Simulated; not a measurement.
# Ti2RuO6: further runs on a relaxed guess, part 3 of 4

Aim: for this structure of Ti2RuO6, see whether it has a gap, which orbitals make up the states near it and how charge is shared, tighten the relaxation and test it by its phonons.

DFT PBE, scalar-relativistic, plane waves, PAW.

### Step 5. Variant: xc pbesol, dr2_threshold 1.0e-08

input.yaml reads:

```yaml
crystal:
  lattice:
    - [4.8495374631, -2.8796635331, -0.0461409362]
    - [4.8495374631, 2.8796635331, -0.0461409362]
    - [-0.1295603391, 0.0, 6.3079631873]
  atoms:
    - { symbol: Ti, position: [0.4790820004, 0.9939750016, 0.1639453278] }
    - { symbol: Ti, position: [0.0060249984, 0.5209179996, 0.8360546722] }
    - { symbol: Ru, position: [0.5058500527, 0.4941499473, 0.5] }
    - { symbol: O, position: [0.1894100518, 0.2348071921, 0.0138405328] }
    - { symbol: O, position: [0.5721958749, 0.1704955786, 0.3674328446] }
    - { symbol: O, position: [0.2517151312, 0.5989753391, 0.7103320284] }
    - { symbol: O, position: [0.8295044214, 0.4278041251, 0.6325671554] }
    - { symbol: O, position: [0.4010246609, 0.7482848688, 0.2896679716] }
    - { symbol: O, position: [0.7651928079, 0.8105899482, 0.9861594672] }
basis:
  ecutwfc: 420
kpoints:
  mp_grid: { grid: [8, 8, 6] }
hamiltonian:
  xc: pbesol
scf:
  occupations: { method: gaussian, width: 0.01 }
  convergence: { dr2_threshold: 1.0e-08 }
output:
  forces: true
  eigenvalues: true
  stress: true
```

On the command line:

```
> dft run input.yaml --threads 4 --pin off --max-ram 8192MiB --backend cpu --events-out ev --progress --plain --runs-dir out
```

Log, shortened:

```text
Warning: output.stress: scf.convergence.dr2_threshold = 1e-8 eV is looser than the 9e-10 eV advised for a printed stress (1e-10 eV for each atom of the cell: 9). What an SCF threshold leaves in a stress goes as its square root, and in the free energy as the threshold itself, and one [...]
Warning: RAYON_NUM_THREADS=4 ignored (pool sized by the plan → 4); use --threads N
[...]
Pseudopotentials: kind: paw
Pseudopotential: Ti, paw, valence charge 12, recommended cutoff 420 eV (normal), Ti.paw
Pseudopotential: Ru, paw, valence charge 16, recommended cutoff 420 eV (normal), Ru.paw
[...]
  atom   2  Ti    -0.01497443     0.00652769     0.00758249
  atom   3  Ru    -0.00000000    -0.03350135     0.00000000
  atom   4  O      0.13338105    -0.04809610    -0.02282380
  atom   5  O      0.07850854     0.24264171    -0.03305881
  atom   6  O     -0.07463784    -0.18432059    -0.19011686
  atom   7  O     -0.07850854     0.24264171     0.03305881
  atom   8  O      0.07463784    -0.18432059     0.19011686
[...]
--- Stress (GPa, compression-positive) ---
       -2.770189       0.000000      -0.041076
        0.000000      -2.912625       0.000000
       -0.041076       0.000000      -2.967323
  P = ⅓ Tr σ = -2.8834 GPa (-28.834 kbar)
--- Band table (eV; the first three rows and the last of 114) ---
[...]
```

Run time: 24 s. Hardware: 4 threads of Arm Neoverse V2, shared host; peak memory 0.94 GiB.

| run | ending | energy change | pressure (GPa) | gap (eV) | force (eV/Å) | cycles | time |
| --- | --- | --- | --- | --- | --- | --- | --- |
| step 4 | converged | - | 0.0 | 0.21 | 0.00 | - | 3.1 min |
| variant | converged | not comparable | -2.9 | 0.15 | 0.28 | 13 | 24 s |

After a change of functional the difference of the totals has no physical meaning; the pressure goes from 0.0 to -2.9 GPa, the gap on the mesh goes from 0.21 to 0.15 eV and the largest force goes from 0.00 to 0.28 eV/Å. At this fixed cell a lower pressure means that this functional prefers a smaller volume than the reference.

### Step 6. Force constants and dispersion

input.yaml reads:

```yaml
crystal:
  lattice:
    - [4.8495374631, -2.8796635331, -0.0461409362]
    - [4.8495374631, 2.8796635331, -0.0461409362]
    - [-0.1295603391, 0.0, 6.3079631873]
  atoms:
    - { symbol: Ti, position: [0.4790820004, 0.9939750016, 0.1639453278] }
    - { symbol: Ti, position: [0.0060249984, 0.5209179996, 0.8360546722] }
    - { symbol: Ru, position: [0.5058500527, 0.4941499473, 0.5] }
    - { symbol: O, position: [0.1894100518, 0.2348071921, 0.0138405328] }
    - { symbol: O, position: [0.5721958749, 0.1704955786, 0.3674328446] }
    - { symbol: O, position: [0.2517151312, 0.5989753391, 0.7103320284] }
    - { symbol: O, position: [0.8295044214, 0.4278041251, 0.6325671554] }
    - { symbol: O, position: [0.4010246609, 0.7482848688, 0.2896679716] }
    - { symbol: O, position: [0.7651928079, 0.8105899482, 0.9861594672] }
basis:
  ecutwfc: 420
kpoints:
  mp_grid: { grid: [8, 8, 6] }
hamiltonian:
  xc: pbe
scf:
  occupations: { method: gaussian, width: 0.01 }
output:
  eigenvalues: true
phonons:
  method: dfpt
  eigenvectors: true
  qmesh: [2, 2, 1]
  temperatures: { t_max: 1000, t_step: 100 }
  qpath:
    path:
      - [[0.0, 0.0, 0.0], [-0.33822178, 0.33822178, 0.0]]
      - [[-0.66177822, -0.33822178, 0.0], [-0.5, -0.5, 0.0], [0.0, 0.0, 0.0], [-0.5, -0.5, 0.5], [-0.66585326, -0.33414674, 0.5]]
      - [[-0.33414674, 0.33414674, 0.5], [0.0, 0.0, 0.5], [0.0, 0.0, 0.0]]
      - [[-0.5, 0.0, 0.5], [0.0, 0.0, 0.0], [-0.5, 0.0, 0.0]]
    npoints: 8
```

On the command line:

```
> dft run input.yaml --threads 4 --pin off --max-ram 8192MiB --backend cpu --events-out ev --progress --plain --runs-dir out
```

Log:

```text
Warning: RAYON_NUM_THREADS=4 ignored (pool sized by the plan → 4); use --threads N
Engine: dft, aarch64-unknown-linux-gnu
Pseudopotentials: kind: paw
Pseudopotential: Ti, paw, valence charge 12, recommended cutoff 420 eV (normal), Ti.paw
Pseudopotential: Ru, paw, valence charge 16, recommended cutoff 420 eV (normal), Ru.paw
Pseudopotential: O, paw, valence charge 6, recommended cutoff 420 eV (normal), O.paw
Functional definition: PBE
  parameter kappa = 0.804
  parameter beta = 0.06672455060314922
  exchange = pbe_x(kappa = kappa, mu = beta*pi^2/3)
  correlation = pbe_c(beta = beta)
Crystal: 9 atoms, lattice volume = 176.147 Å³
Basis set: ecut = 420 eV, 3459 PW (Γ), exchange–correlation on 80×80×90 points (8 copies of the dense FFT grid, shifted against one another)
Bands: 47, of which v1, the nominal top of the filled ones, is band 38 counted from 1 (37 counted from 0)
Symmetry: 2 space group operations
k-points: 114 of 384 (time reversal used)
Non-local potential: Ti, projectors of the file, l = 0: 3, l = 1: 2, l = 2: 3, l = 3: 1
Non-local potential: Ru, projectors of the file, l = 0: 3, l = 1: 2, l = 2: 2, l = 3: 1
Non-local potential: O, projectors of the file, l = 0: 2, l = 1: 2, l = 2: 1
PAW form: soft (Blöchl's): semilocal exchange-correlation on the pseudo side does not see the compensation charge
PAW one-centre angular grid: Ti, 590 points (default); XC on 64 Gauss nodes
PAW one-centre angular grid: Ru, 590 points (default); XC on 64 Gauss nodes
PAW one-centre angular grid: O, 110 points (default); XC on 64 Gauss nodes
Initial density: superposition of atomic densities (neutral atoms: chi_scale 0, normalization atom), corrected by the library's trained network
Initial wavefunctions: pseudopotential atomic-orbital guess
Functional: x = pbe(κ = 0.804, μ = 0.2195149727645171), c = pbe(β = 0.06672455060314922)
SCF iter   1: F=—  HF=-14286.692941 eV  |F-HF|=—  |Δ(HF+E_count)|=         —  Δρ=1.34e-2  dr2=1.01e-1  ethr=1.77e-3  ⟨swp⟩=5.0  Hψ=19742  notcnv=0
preconditioner: auto → Resta (q_TF=auto, 2.372 Å⁻¹)  ε∞=5.4  [insulator: Δε(μ)=0.235 eV  Ē_g=9.610 eV  σ=0.010 eV  W_gap=1.00  n_scr=34 (ndim 8)  ℏωp=20.2 eV  f_vac=0.338  D(μ)=0.00/eV (n_scr^D=0)  ε∞_Penn≈5.4]
SCF iter   2: F=—  HF=-14286.682411 eV  |F-HF|=—  |Δ(HF+E_count)|=   1.05e-2  Δρ=7.17e-3  dr2=2.58e-2  ethr=1.33e-4  ⟨swp⟩=2.0  Hψ=6920  notcnv=0  defer=376
SCF iter   3: F=—  HF=-14286.681349 eV  |F-HF|=—  |Δ(HF+E_count)|=   1.06e-3  Δρ=3.10e-3  dr2=1.49e-2  ethr=3.40e-5  ⟨swp⟩=2.0  Hψ=8021  notcnv=0  defer=376
SCF iter   4: F=—  HF=-14286.680158 eV  |F-HF|=—  |Δ(HF+E_count)|=   1.19e-3  Δρ=7.91e-4  dr2=1.12e-3  ethr=1.96e-5  ⟨swp⟩=2.0  Hψ=7310  notcnv=0  defer=376
SCF iter   5: F=—  HF=-14286.680080 eV  |F-HF|=—  |Δ(HF+E_count)|=   7.79e-5  Δρ=3.47e-4  dr2=2.41e-4  ethr=1.48e-6  ⟨swp⟩=2.0  Hψ=9452  notcnv=0  defer=376
SCF iter   6: F=—  HF=-14286.680134 eV  |F-HF|=—  |Δ(HF+E_count)|=   5.43e-5  Δρ=2.21e-4  dr2=1.04e-4  ethr=3.17e-7  ⟨swp⟩=2.0  Hψ=7460  notcnv=0  defer=376
SCF iter   7: F=—  HF=-14286.680130 eV  |F-HF|=—  |Δ(HF+E_count)|=   4.72e-6  Δρ=6.66e-5  dr2=1.48e-5  ethr=1.37e-7  ⟨swp⟩=2.0  Hψ=7262  notcnv=0  defer=376
SCF iter   8: F=—  HF=-14286.680135 eV  |F-HF|=—  |Δ(HF+E_count)|=   5.41e-6  Δρ=2.21e-5  dr2=1.95e-6  ethr=1.94e-8  ⟨swp⟩=2.0  Hψ=6886  notcnv=0  defer=376
SCF iter   9: F=—  HF=-14286.680184 eV  |F-HF|=—  |Δ(HF+E_count)|=   4.93e-5  Δρ=1.23e-5  dr2=3.45e-7  ethr=2.56e-9  ⟨swp⟩=2.0  Hψ=7591  notcnv=0  defer=376
SCF iter  10: F=—  HF=-14286.680185 eV  |F-HF|=—  |Δ(HF+E_count)|=   1.38e-7  Δρ=1.26e-5  dr2=2.72e-7  ethr=4.54e-10  ⟨swp⟩=2.1  Hψ=7917  notcnv=0  defer=376
SCF iter  11: F=—  HF=-14286.680185 eV  |F-HF|=—  |Δ(HF+E_count)|=   8.18e-9  Δρ=3.40e-6  dr2=1.86e-8  ethr=3.58e-10  ⟨swp⟩=2.0  Hψ=7168  notcnv=0  defer=376
SCF iter  12: F=—  HF=-14286.680185 eV  |F-HF|=—  |Δ(HF+E_count)|=   1.13e-8  Δρ=1.19e-6  dr2=3.50e-9  ethr=2.45e-11  ⟨swp⟩=2.0  Hψ=7262  notcnv=0  defer=376
SCF iter  13: F=—  HF=-14286.680185 eV  |F-HF|=—  |Δ(HF+E_count)|=   1.63e-9  Δρ=6.94e-7  dr2=1.37e-9  ethr=4.60e-12  ⟨swp⟩=2.0  Hψ=7262  notcnv=0  defer=376
SCF iter  14: F=—  HF=-14286.680185 eV  |F-HF|=—  |Δ(HF+E_count)|=  1.27e-10  Δρ=3.03e-7  dr2=1.85e-10  ethr=1.80e-12  ⟨swp⟩=2.0  Hψ=6578  notcnv=0  defer=376
SCF iter  15: F=—  HF=-14286.680185 eV  |F-HF|=—  |Δ(HF+E_count)|=  3.27e-11  Δρ=1.26e-7  dr2=3.51e-11  ethr=1.00e-12  ⟨swp⟩=2.0  Hψ=5268  notcnv=0  defer=376
SCF iter  16: F=—  HF=-14286.680185 eV  |F-HF|=—  |Δ(HF+E_count)|=  3.09e-11  Δρ=8.94e-8  dr2=1.57e-11  ethr=1.00e-12  ⟨swp⟩=10.4  Hψ=24170  notcnv=0
SCF iter  17: F=-14286.680185 eV  HF=-14286.680185 eV  |F-HF|=5.46e-12  |Δ(HF+E_count)|=  3.64e-12  Δρ=3.71e-8  dr2=2.62e-12  ethr=1.00e-12  ⟨swp⟩=5.0  Hψ=21091  notcnv=0
SCF 1 converged in 17 iterations: F = -14286.680185 eV  dr2 = 2.62e-12
NSCF: frozen V_eff on 114 k-points
NSCF: frozen V_eff on 196 k-points
DFPT response loops at q = (0, 0, 0) (fractional): preconditioner auto → none (the input reference at scf.mixing.eps_inf says where Resta's filter doesn't serve); β = 0.50; Broyden in place of MSR1
NSCF: frozen V_eff on 392 k-points
DFPT response loops at q = (0, -0.5, 0) (fractional): mixed as the last ones told, above
NSCF: frozen V_eff on 392 k-points
DFPT response loops at q = (-0.5, -0.5, 0) (fractional): mixed as the last ones told, above
```

Run time: 43 min. Hardware: 4 threads of Arm Neoverse V2, shared host.

The run hit its time limit, so its numbers aren't used.

[end of part 3 of 4]
